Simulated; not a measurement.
# C2H3BO: rigid scan of one bond angle from a Python script

Aim: a rigid scan of one bond angle, for C2H3BO, run from a script. SMILES: OC1=CB1.

All numbers are computed with the Python package of the program. Level of theory: PBE0+D3(BJ)/cc-pVDZ.

## (1) The system

Bond lengths: O1–C2 1.327 Å, C2–C3 1.374 Å, C2–B4 1.562 Å, C3–B4 1.509 Å, O1–H5 1.068 Å, C3–H6 1.097 Å, B4–H7 1.144 Å. Angles: O1–C2–C3 148.1°, O1–C2–B4 150.4°, C3–C2–B4 61.5°, C2–O1–H5 121.2°, C2–C3–B4 65.4°, C2–C3–H6 150.9°, B4–C3–H6 143.6°, C2–B4–C3 53.1°, C2–B4–H7 149.7°, C3–B4–H7 157.0°.

The script holds or builds the structure itself.

## (2) The script

File c2h3bo_bend.py:

```python
# -*- coding: utf-8 -*-
"""Energy of C2H3BO against one bond angle."""

import dft as az
from ase import Atoms


def main():
    atoms = Atoms(["O", "C", "C", "B", "H", "H", "H"], positions=[
        [-1.7187, 0.2947, -0.0602],
        [-0.4258, 0.0332, 0.0875],
        [0.5843, -0.4469, 0.8864],
        [1.0271, 0.0029, -0.4847],
        [-2.0987, 0.7119, -0.9668],
        [0.9437, -0.8368, 1.8471],
        [1.7493, 0.173, -1.355],
    ])

    # start the scan from a relaxed geometry
    first = (
        az.Crystal.molecule_from_ase(atoms).calculation()
        .basis(gaussian="cc-pVDZ")
        .functional("PBE0", dispersion="d3bj")
        .relax(force_tolerance=0.02, max_steps=80)
    )
    atoms.positions = first.run().report["positions_ang"]

    rows = []
    for angle in [90, 100, 110, 120, 135, 150, 165, 179]:
        bent = atoms.copy()
        bent.set_angle(1, 0, 4, angle, indices=[4])
        calc = (
            az.Crystal.molecule_from_ase(bent).calculation()
            .basis(gaussian="cc-pVDZ")  # atom-centred Gaussian functions
            .functional("PBE0", dispersion="d3bj")
        )
        rows.append((angle, calc.run().report["free_energy_ev"]))
    floor = min(e for _, e in rows)
    for angle, e in rows:
        print(f"angle C1-O0-H4 = {angle:3d} deg   {1000 * (e - floor):9.1f} meV")


if __name__ == "__main__":
    main()
```

## (3) The run

Command:

```sh
> python c2h3bo_bend.py
```

Output:

```text
angle C1-O0-H4 =  90 deg       264.2 meV
angle C1-O0-H4 = 100 deg        44.3 meV
angle C1-O0-H4 = 110 deg         0.0 meV
angle C1-O0-H4 = 120 deg       105.9 meV
angle C1-O0-H4 = 135 deg       467.8 meV
angle C1-O0-H4 = 150 deg       937.4 meV
angle C1-O0-H4 = 165 deg      1337.1 meV
angle C1-O0-H4 = 179 deg      1501.4 meV
```

Run time: 26 s. Hardware: 1 thread of Arm Neoverse V1, shared host; peak memory 0.21 GiB.

## (4) The relaxation of run 0, step by step

Relaxation path:

| step | energy from step 1 (eV) | largest force component (eV/Å) |
| --- | --- | --- |
| 1 | 0.0000 | 3.3095 |
| 2 | -0.5710 | 1.3808 |
| 3 | -0.6893 | 0.6967 |
| 4 | -0.6992 | 0.1605 |
| 5 | -0.7003 | 0.1604 |
| 6 | -0.7008 | 0.0179 |

Step 1 is the start.

Before: Bond lengths: O1–C2 1.327 Å, C2–C3 1.374 Å, C2–B4 1.562 Å, C3–B4 1.509 Å, O1–H5 1.068 Å, C3–H6 1.097 Å, B4–H7 1.144 Å. Angles: O1–C2–C3 148.1°, O1–C2–B4 150.4°, C3–C2–B4 61.5°, C2–O1–H5 121.2°, C2–C3–B4 65.4°, C2–C3–H6 150.9°, B4–C3–H6 143.6°, C2–B4–C3 53.1°, C2–B4–H7 149.7°, C3–B4–H7 157.0°.

After: Bond lengths: O1–C2 1.327 Å, C2–C3 1.357 Å, C2–B4 1.483 Å, C3–B4 1.480 Å, O1–H5 0.967 Å, C3–H6 1.089 Å, B4–H7 1.193 Å. Angles: O1–C2–C3 137.9°, O1–C2–B4 159.5°, C3–C2–B4 62.6°, C2–O1–H5 107.7°, C2–C3–B4 62.9°, C2–C3–H6 140.8°, B4–C3–H6 156.3°, C2–B4–C3 54.5°, C2–B4–H7 153.7°, C3–B4–H7 151.8°.

Run 0 is this relaxation; the runs after it count from 1.

## (5) The engine's runs

The 8 runs, in the order started:

```csv
run,energy from run 3 (eV),SCF cycles,CPU time (s)
1,0.2642,16,1.3
2,0.0443,16,1.3
3,0.0000,16,1.3
4,0.1059,16,1.3
5,0.4678,16,1.3
6,0.9374,16,1.3
7,1.3371,16,1.3
8,1.5014,16,1.3
```

## (6) Outcome

```
                   quantity                    value
              runs compared                        8
angle C1-O0-H4 (as printed)  179 deg      1501.4 meV
```

What this shows: All 8 runs converged. Run 0: The relaxation took 5 moves; the largest shift is 0.224 Å, of atom 6 (H). The scan is rigid, and the energies are electronic, in a modest basis. The zero is the lowest point of the grid, which needn't be the minimum.
